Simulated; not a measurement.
# CH5BClN: molecular dynamics

Purpose: to follow the molecule's vibrations and see whether its bonds hold. The start is relaxed first. Runs: 150 steps of 0.25 fs at constant energy, with velocities drawn for 200 K; 150 steps of 0.5 fs under a Langevin thermostat, set from 2000 K to 10 K by a schedule. SMILES of the start: CB(N)Cl.

Program: an electronic-structure code. Level of theory: RKS PBE0-D4/def2-SVP. These are calculated values, not measurements.

**1. The structure to begin with**

Bond lengths: B1–C2 1.600 Å, C2–H3 1.110 Å, C2–H4 1.110 Å, C2–H5 1.110 Å, B1–N6 1.550 Å, N6–H7 1.060 Å, N6–H8 1.060 Å, B1–Cl9 1.860 Å. Angles: B1–C2–H3 109.5°, B1–C2–H4 109.5°, B1–C2–H5 109.5°, H3–C2–H4 109.4°, H3–C2–H5 109.4°, H4–C2–H5 109.4°, C2–B1–N6 120.0°, C2–B1–Cl9 120.0°, N6–B1–Cl9 120.0°, B1–N6–H7 120.0°, B1–N6–H8 120.0°, H7–N6–H8 120.0°.

Coordinates:

```xyz
9

B     0.0000    0.0000    0.0000
C     0.0000    0.0000    1.6000
H    -0.9996   -0.3092    1.9705
H     0.7676   -0.7111    1.9705
H     0.2320    1.0203    1.9705
N     1.3423    0.0000   -0.7750
H     1.8089   -0.9179   -1.0268
H     1.7937    0.9179   -1.0532
Cl   -1.6108    0.0000   -0.9300
```

**2. Relaxing the start**

The input, input.yaml:

```yaml
crystal:
  periodic: [false, false, false]
  atoms:
    - { symbol: B, position_ang: [0.0, 0.0, 0.0] }
    - { symbol: C, position_ang: [0.0, 0.0, 1.6] }
    - { symbol: H, position_ang: [-0.9996, -0.3092, 1.9705] }
    - { symbol: H, position_ang: [0.7676, -0.7111, 1.9705] }
    - { symbol: H, position_ang: [0.232, 1.0203, 1.9705] }
    - { symbol: "N", position_ang: [1.3423, 0.0, -0.775] }
    - { symbol: H, position_ang: [1.8089, -0.9179, -1.0268] }
    - { symbol: H, position_ang: [1.7937, 0.9179, -1.0532] }
    - { symbol: Cl, position_ang: [-1.6108, 0.0, -0.93] }
basis:
  gaussian: { orbitals: def2-SVP }
hamiltonian:
  xc: pbe0
  dispersion: d4
relax:
  f_tol: 0.02
  max_steps: 40
output:
  orbitals: {}
```

Started as:

```console
> dft run input.yaml --threads 1 --pin off --max-ram 2048MiB --backend cpu --events-out ev --progress --plain --runs-dir out
```

Output (excerpt; [...] marks lines left out):

```text
Warning: RAYON_NUM_THREADS=1 ignored (pool sized by the plan → 1); use --threads N
[...]
Functional definition: PBE0
[...]
938 factors; integrals over basis functions are off by at most 4.7e-4 eV
[...]
mean field -15794.42838051 eV, -580.4345371359 hartree, gradient 8.1e-5 eV, S^2 0.000000; 0 other end points of the search recorded, 0 dependent functions left out
[...]
reference -15794.42840465 eV, -580.4345380226 hartree; 20, 20 occupied and 65, 65 virtual orbitals, 938 factors
relax step   1: F+E_penalty+E_count = -15794.55668646 eV  Δ(F+E_penalty+E_count) = +0.000e0 eV  max|allowed force component| = 1.981e0 eV/Å  Δτ_max = 0.0000 Å  (26 SCF iters, accepted)
[...]
relax step   4: F+E_penalty+E_count = -15795.39470244 eV  Δ(F+E_penalty+E_count) = -1.973e-1 eV  max|allowed force component| = 6.118e-1 eV/Å  Δτ_max = 0.1937 Å  (28 SCF iters, accepted)
[...]
relax step   7: F+E_penalty+E_count = -15796.05747463 eV  Δ(F+E_penalty+E_count) = -1.962e-1 eV  max|allowed force component| = 6.179e-1 eV/Å  Δτ_max = 0.1991 Å  (28 SCF iters, accepted)
[...]
relax step  10: F+E_penalty+E_count = -15796.15921820 eV  Δ(F+E_penalty+E_count) = -1.515e-3 eV  max|allowed force component| = 9.921e-2 eV/Å  Δτ_max = 0.0388 Å  (29 SCF iters, accepted)
[...]
relax step  11: F+E_penalty+E_count = -15796.16010702 eV  Δ(F+E_penalty+E_count) = -8.888e-4 eV  max|allowed force component| = 1.730e-1 eV/Å  Δτ_max = 0.0157 Å  (30 SCF iters, accepted)
[...]
relax step  12: F+E_penalty+E_count = -15796.16065530 eV  Δ(F+E_penalty+E_count) = -5.483e-4 eV  max|allowed force component| = 1.370e-2 eV/Å  Δτ_max = 0.0101 Å  (23 SCF iters, accepted)
938 factors; integrals over basis functions are off by at most 4.4e-4 eV
[...]
mean field -15796.02849531 eV, -580.4933402700 hartree, gradient 2.2e-5 eV, S^2 0.000000; 1 other end points of the search recorded, 0 dependent functions left out
[...]
reference -15796.02851814 eV, -580.4933411089 hartree; 20, 20 occupied and 65, 65 virtual orbitals, 938 factors
Total energy: -15796.16067812 eV, -580.4981978987 hartree
Atom 0 at     0.106326     0.176117     0.015999 Å, force     0.001456     0.001063    -0.004398 eV/Å
Atom 1 at     0.027839    -0.089194     1.560849 Å, force    -0.003299    -0.000620     0.011119 eV/Å
Atom 2 at    -0.820779    -0.753039     1.793025 Å, force     0.005630     0.000988    -0.008831 eV/Å
Atom 3 at     0.942492    -0.539844     1.975622 Å, force    -0.002149     0.002905    -0.005852 eV/Å
Atom 4 at    -0.166769     0.852919     2.099209 Å, force     0.002194    -0.002105    -0.009412 eV/Å
Atom 5 at     1.225528    -0.103147    -0.763931 Å, force    -0.006869     0.000076     0.013696 eV/Å
Atom 6 at     2.069866    -0.501747    -0.375876 Å, force    -0.000073     0.000446    -0.005068 eV/Å
Atom 7 at     1.261396     0.076156    -1.758843 Å, force    -0.000737    -0.001391     0.004191 eV/Å
Atom 8 at    -1.311800     0.881779    -0.819554 Å, force     0.003846    -0.001362     0.004555 eV/Å
Dipole moment:     0.517490    -0.196207    -0.004974 e Å
```

It took 51 s on 1 thread of Arm Neoverse V1, shared host; peak memory 0.16 GiB.

Step by step:

```tsv
step	energy from step 1 (eV)	largest force component (eV/Å)
1	0.0000	1.9810
2	-0.4250	1.4851
3	-0.6407	1.4551
4	-0.8380	0.6118
5	-1.0510	0.8635
6	-1.3046	0.9056
7	-1.5008	0.6179
8	-1.5824	0.4786
9	-1.6010	0.1049
10	-1.6025	0.0992
11	-1.6034	0.1730
12	-1.6040	0.0137
```

Step 1 is the start.

After: Bond lengths: B1–C2 1.569 Å, C2–H3 1.102 Å, C2–H4 1.101 Å, C2–H5 1.102 Å, B1–N6 1.392 Å, N6–H7 1.011 Å, N6–H8 1.012 Å, B1–Cl9 1.791 Å. Angles: B1–C2–H3 110.3°, B1–C2–H4 113.5°, B1–C2–H5 110.2°, H3–C2–H4 108.3°, H3–C2–H5 106.0°, H4–C2–H5 108.2°, C2–B1–N6 123.9°, C2–B1–Cl9 119.1°, N6–B1–Cl9 117.0°, B1–N6–H7 122.4°, B1–N6–H8 122.9°, H7–N6–H8 114.7°.

**3. Run 1**

150 steps of 0.25 fs at constant energy, with velocities drawn for 200 K, from the relaxed start.

The input, input.yaml:

```yaml
crystal:
  periodic: [false, false, false]
  atoms:
    - { symbol: B, position_ang: [0.106326, 0.176117, 0.015999] }
    - { symbol: C, position_ang: [0.027839, -0.089194, 1.560849] }
    - { symbol: H, position_ang: [-0.820779, -0.753039, 1.793025] }
    - { symbol: H, position_ang: [0.942492, -0.539844, 1.975622] }
    - { symbol: H, position_ang: [-0.166769, 0.852919, 2.099209] }
    - { symbol: "N", position_ang: [1.225528, -0.103147, -0.763931] }
    - { symbol: H, position_ang: [2.069866, -0.501747, -0.375876] }
    - { symbol: H, position_ang: [1.261396, 0.076156, -1.758843] }
    - { symbol: Cl, position_ang: [-1.3118, 0.881779, -0.819554] }
basis:
  gaussian: { orbitals: def2-SVP }
hamiltonian:
  xc: pbe0
  dispersion: d4
md:
  timestep: 0.25
  n_steps: 150
  ensemble: nve
  temperature: 200.0
  initial_velocities: maxwell_boltzmann
  seed: 229345
```

Started as:

```console
> dft run input.yaml --threads 1 --pin off --max-ram 2048MiB --backend cpu --events-out ev --progress --plain --runs-dir out
```

Output (excerpt; [...] marks lines left out):

```text
Warning: RAYON_NUM_THREADS=1 ignored (pool sized by the plan → 1); use --threads N
[...]
[... 1 set-up line as earlier in the session ...]
[...]
935 factors; integrals over basis functions are off by at most 4.0e-4 eV
[...]
mean field -15796.02851839 eV, -580.4933411181 hartree, gradient 3.0e-5 eV, S^2 0.000000; 0 other end points of the search recorded, 0 dependent functions left out
[...]
reference -15796.02854101 eV, -580.4933419495 hartree; 20, 20 occupied and 65, 65 virtual orbitals, 935 factors
md step     0: t =     0.00 fs  T =   200.0 K  F+E_penalty+E_count = -15796.16067838 eV  E_kin = 0.180964 eV  conserved = -15795.97971438 eV  (25 SCF iters)
[...]
md step    19: t =     4.75 fs  T =    94.1 K  F+E_penalty+E_count = -15796.06480177 eV  E_kin = 0.085174 eV  conserved = -15795.97962759 eV  (22 SCF iters)
[...]
md step    38: t =     9.50 fs  T =    78.6 K  F+E_penalty+E_count = -15796.05075759 eV  E_kin = 0.071160 eV  conserved = -15795.97959753 eV  (24 SCF iters)
[...]
md step    57: t =    14.25 fs  T =   126.0 K  F+E_penalty+E_count = -15796.09365275 eV  E_kin = 0.114042 eV  conserved = -15795.97961032 eV  (22 SCF iters)
[...]
md step    74: t =    18.50 fs  T =    53.8 K  F+E_penalty+E_count = -15796.02824241 eV  E_kin = 0.048724 eV  conserved = -15795.97951888 eV  (22 SCF iters)
md step    75: t =    18.75 fs  T =    51.9 K  F+E_penalty+E_count = -15796.02649198 eV  E_kin = 0.046979 eV  conserved = -15795.97951281 eV  (22 SCF iters)
```

**4. The output, continued: dynamics from the start**

The log, continued (excerpt; [...] marks lines left out):

```text
md step    76: t =    19.00 fs  T =    51.3 K  F+E_penalty+E_count = -15796.02588326 eV  E_kin = 0.046374 eV  conserved = -15795.97950932 eV  (22 SCF iters)
[...]
md step    94: t =    23.50 fs  T =   111.2 K  F+E_penalty+E_count = -15796.08012964 eV  E_kin = 0.100582 eV  conserved = -15795.97954784 eV  (28 SCF iters)
[...]
md step   112: t =    28.00 fs  T =   126.9 K  F+E_penalty+E_count = -15796.09439666 eV  E_kin = 0.114810 eV  conserved = -15795.97958692 eV  (24 SCF iters)
[...]
md step   130: t =    32.50 fs  T =    91.6 K  F+E_penalty+E_count = -15796.06247353 eV  E_kin = 0.082859 eV  conserved = -15795.97961491 eV  (23 SCF iters)
[...]
md step   148: t =    37.00 fs  T =   112.7 K  F+E_penalty+E_count = -15796.08162466 eV  E_kin = 0.101974 eV  conserved = -15795.97965017 eV  (23 SCF iters)
[...]
Total energy: -15796.08207632 eV, -580.4953093357 hartree
Atom 0 at     0.131625     0.168526     0.029076 Å, force    -0.999563     0.298412    -0.668891 eV/Å
Atom 1 at     0.016799    -0.085219     1.562332 Å, force     0.216148    -0.532551    -0.341463 eV/Å
Atom 2 at    -0.938432    -0.577719     1.805262 Å, force     0.069783     0.143452     0.097798 eV/Å
Atom 3 at     0.851618    -0.704115     1.932735 Å, force    -0.079964     0.146603     0.162361 eV/Å
Atom 4 at     0.044910     0.905321     2.027073 Å, force    -0.048835     0.128182     0.368287 eV/Å
Atom 5 at     1.229717    -0.096472    -0.771704 Å, force     0.197982     0.224010    -0.266068 eV/Å
Atom 6 at     2.024356    -0.567945    -0.390477 Å, force     0.577423    -0.198436     0.250883 eV/Å
Atom 7 at     1.384242     0.241559    -1.717507 Å, force    -0.349785    -0.169571     0.161391 eV/Å
Atom 8 at    -1.319718     0.875484    -0.818810 Å, force     0.416811    -0.040101     0.235703 eV/Å
Dipole moment:     0.582246    -0.173588     0.023299 e Å
```

Run time: 8.1 min. Hardware: 1 thread of Arm Neoverse V1, shared host; peak memory 0.16 GiB.

**5. Frames and traces**

The trajectory, every 6 steps (energies from step 0):

```tsv
time (fs)	T (K)	potential energy change (meV/atom)	total energy change (meV/atom)
0.0	200	0.0	0.00
1.5	167	3.4	0.01
3.0	122	7.8	0.02
4.5	99	10.1	0.01
6.0	60	14.1	0.02
7.5	36	16.5	0.03
9.0	64	13.7	0.02
10.5	103	9.7	0.01
12.0	120	8.1	0.01
13.5	125	7.5	0.01
15.0	123	7.8	0.01
16.5	97	10.4	0.01
18.0	61	14.0	0.02
19.5	54	14.7	0.02
21.0	85	11.6	0.01
22.5	107	9.3	0.01
24.0	116	8.5	0.02
25.5	145	5.5	0.01
27.0	151	4.9	0.00
28.5	113	8.8	0.02
30.0	93	10.7	0.02
31.5	99	10.2	0.01
33.0	84	11.6	0.01
34.5	73	12.7	0.02
36.0	99	10.2	0.01
37.5	113	8.7	0.01
```

time (fs), T (K) and a bar:
```
      0.0        200 ##############################
      1.8        158 ######################
      3.2        118 ##############
      5.0         88 ########
      6.5         47 
      8.2         45 
      9.8         86 ########
     11.5        117 ##############
     13.0        124 ###############
     14.8        125 ###############
     16.2        103 ###########
     18.0         61 ###
     19.5         54 ##
     21.2         91 #########
     22.8        108 ############
     24.5        124 ###############
     26.0        153 #####################
     27.8        134 #################
     29.2         98 ##########
     31.0         98 ##########
     32.5         92 #########
     34.2         73 #####
     35.8         94 #########
     37.5        113 #############
```

**6. Frames from the trajectory**

Extended XYZ, with forces in eV/Å:

```xyz
9
time_fs=4.8 T=94 dE=0.0959
B     0.093    0.160    0.038    0.752    0.144   -1.643
C     0.015   -0.090    1.561    0.383    0.396   -0.345
H    -0.851   -0.723    1.772   -0.043   -0.187    0.314
H     0.972   -0.534    1.856   -0.098   -0.192    0.552
H    -0.123    0.893    2.043   -0.021   -0.186    0.210
N     1.237   -0.098   -0.772   -0.629   -0.010    0.929
H     2.107   -0.438   -0.371   -0.224   -0.007   -0.102
H     1.263    0.008   -1.778   -0.093    0.137    0.068
Cl   -1.310    0.883   -0.817   -0.027   -0.096    0.018
9
time_fs=9.5 T=79 dE=0.1099
B     0.093    0.148    0.031    0.474    0.285   -1.384
C     0.009   -0.085    1.556    0.465   -0.482   -0.006
H    -0.876   -0.718    1.807    0.529    0.314    0.065
H     0.973   -0.561    1.845   -0.571    0.073    0.419
H    -0.085    0.901    2.031   -0.086   -0.071    0.278
N     1.239   -0.092   -0.769   -0.795    0.024    0.417
H     2.119   -0.387   -0.377    0.126   -0.205    0.119
H     1.246   -0.033   -1.781   -0.080    0.206    0.147
Cl   -1.309    0.883   -0.815   -0.064   -0.144   -0.056
9
time_fs=14.0 T=126 dE=0.0670
B     0.100    0.141    0.001   -0.475    0.375    0.472
C     0.010   -0.085    1.550    0.514    0.654   -0.177
H    -0.835   -0.678    1.862   -0.726   -0.326    0.048
H     0.896   -0.587    1.921    0.548   -0.239    0.289
H    -0.065    0.891    2.067   -0.055   -0.136   -0.077
N     1.231   -0.088   -0.758    0.558   -0.314   -0.191
H     2.129   -0.368   -0.372   -0.313   -0.091   -0.041
H     1.216   -0.032   -1.766    0.081    0.209   -0.132
Cl   -1.308    0.882   -0.813   -0.132   -0.132   -0.192
9
time_fs=18.8 T=52 dE=0.1342
B     0.100    0.140   -0.023   -0.741    0.297    1.669
C     0.020   -0.081    1.544    0.003   -1.124    1.123
H    -0.877   -0.662    1.907    0.430    0.456   -0.654
H     0.874   -0.634    2.036   -0.349    0.444   -0.702
H    -0.055    0.866    2.097   -0.025    0.283   -0.142
N     1.229   -0.086   -0.752    0.346   -0.128   -1.264
H     2.105   -0.377   -0.363    0.312   -0.264    0.150
H     1.203    0.012   -1.762    0.268    0.093    0.109
Cl   -1.308    0.881   -0.812   -0.244   -0.056   -0.289
9
time_fs=23.5 T=111 dE=0.0805
B     0.088    0.146   -0.016    0.501    0.043    1.091
C     0.030   -0.089    1.553   -0.462    0.965   -0.166
H    -0.885   -0.589    1.843   -0.666   -0.418    0.023
H     0.829   -0.624    2.039    0.822   -0.449    0.001
H    -0.049    0.881    2.090    0.077   -0.063   -0.313
N     1.234   -0.088   -0.761    0.257   -0.229    0.105
H     2.102   -0.427   -0.342   -0.436    0.102   -0.306
H     1.244    0.076   -1.756    0.239    0.019   -0.177
Cl   -1.309    0.880   -0.812   -0.332    0.029   -0.258
9
time_fs=28.0 T=127 dE=0.0663
B     0.084    0.152    0.010    1.283   -0.024   -0.406
C     0.032   -0.088    1.563   -0.509   -0.505   -0.150
H    -0.959   -0.566    1.769    0.663    0.034    0.198
H     0.883   -0.660    2.011   -0.578    0.260   -0.296
H    -0.030    0.899    2.036    0.071    0.173    0.197
N     1.239   -0.091   -0.771   -1.011    0.300    0.091
H     2.067   -0.474   -0.356    0.391   -0.167    0.129
H     1.325    0.139   -1.759   -0.109   -0.102    0.302
Cl   -1.312    0.878   -0.815   -0.200    0.030   -0.065
9
time_fs=32.8 T=88 dE=0.1014
B     0.103    0.159    0.030    0.573    0.173   -1.170
C     0.026   -0.090    1.569   -0.216    0.683   -0.777
H    -0.948   -0.554    1.739   -0.115   -0.232    0.508
H     0.867   -0.672    1.943    0.111   -0.176    0.354
H     0.005    0.931    2.007    0.029   -0.405    0.190
N     1.234   -0.093   -0.778    0.251   -0.350    1.144
H     2.062   -0.537   -0.366   -0.430    0.299   -0.190
H     1.390    0.192   -1.731   -0.333    0.041   -0.221
Cl   -1.316    0.877   -0.817    0.130   -0.032    0.162
9
time_fs=37.5 T=113 dE=0.0786
B     0.132    0.169    0.029   -1.000    0.298   -0.669
C     0.017   -0.085    1.562    0.216   -0.533   -0.342
H    -0.938   -0.578    1.805    0.070    0.143    0.098
H     0.852   -0.704    1.933   -0.080    0.147    0.162
H     0.045    0.905    2.027   -0.049    0.128    0.368
N     1.230   -0.097   -0.772    0.198    0.224   -0.266
H     2.024   -0.568   -0.391    0.577   -0.198    0.251
H     1.384    0.242   -1.718   -0.350   -0.170    0.161
Cl   -1.320    0.875   -0.819    0.417   -0.040    0.236
```

On run 1: The temperature starts at 200 K and averages 102 K in the second half, where it ranges from 51 to 155 K. About half is expected from a start at a minimum: kinetic energy passes into potential energy until both shares match. The total energy strays from its start by at most 0.03 meV/atom, 0.2 % of the mean kinetic energy, so a step of 0.25 fs is short enough over this time. No bond forms or breaks.

[end of part 1 of 2]
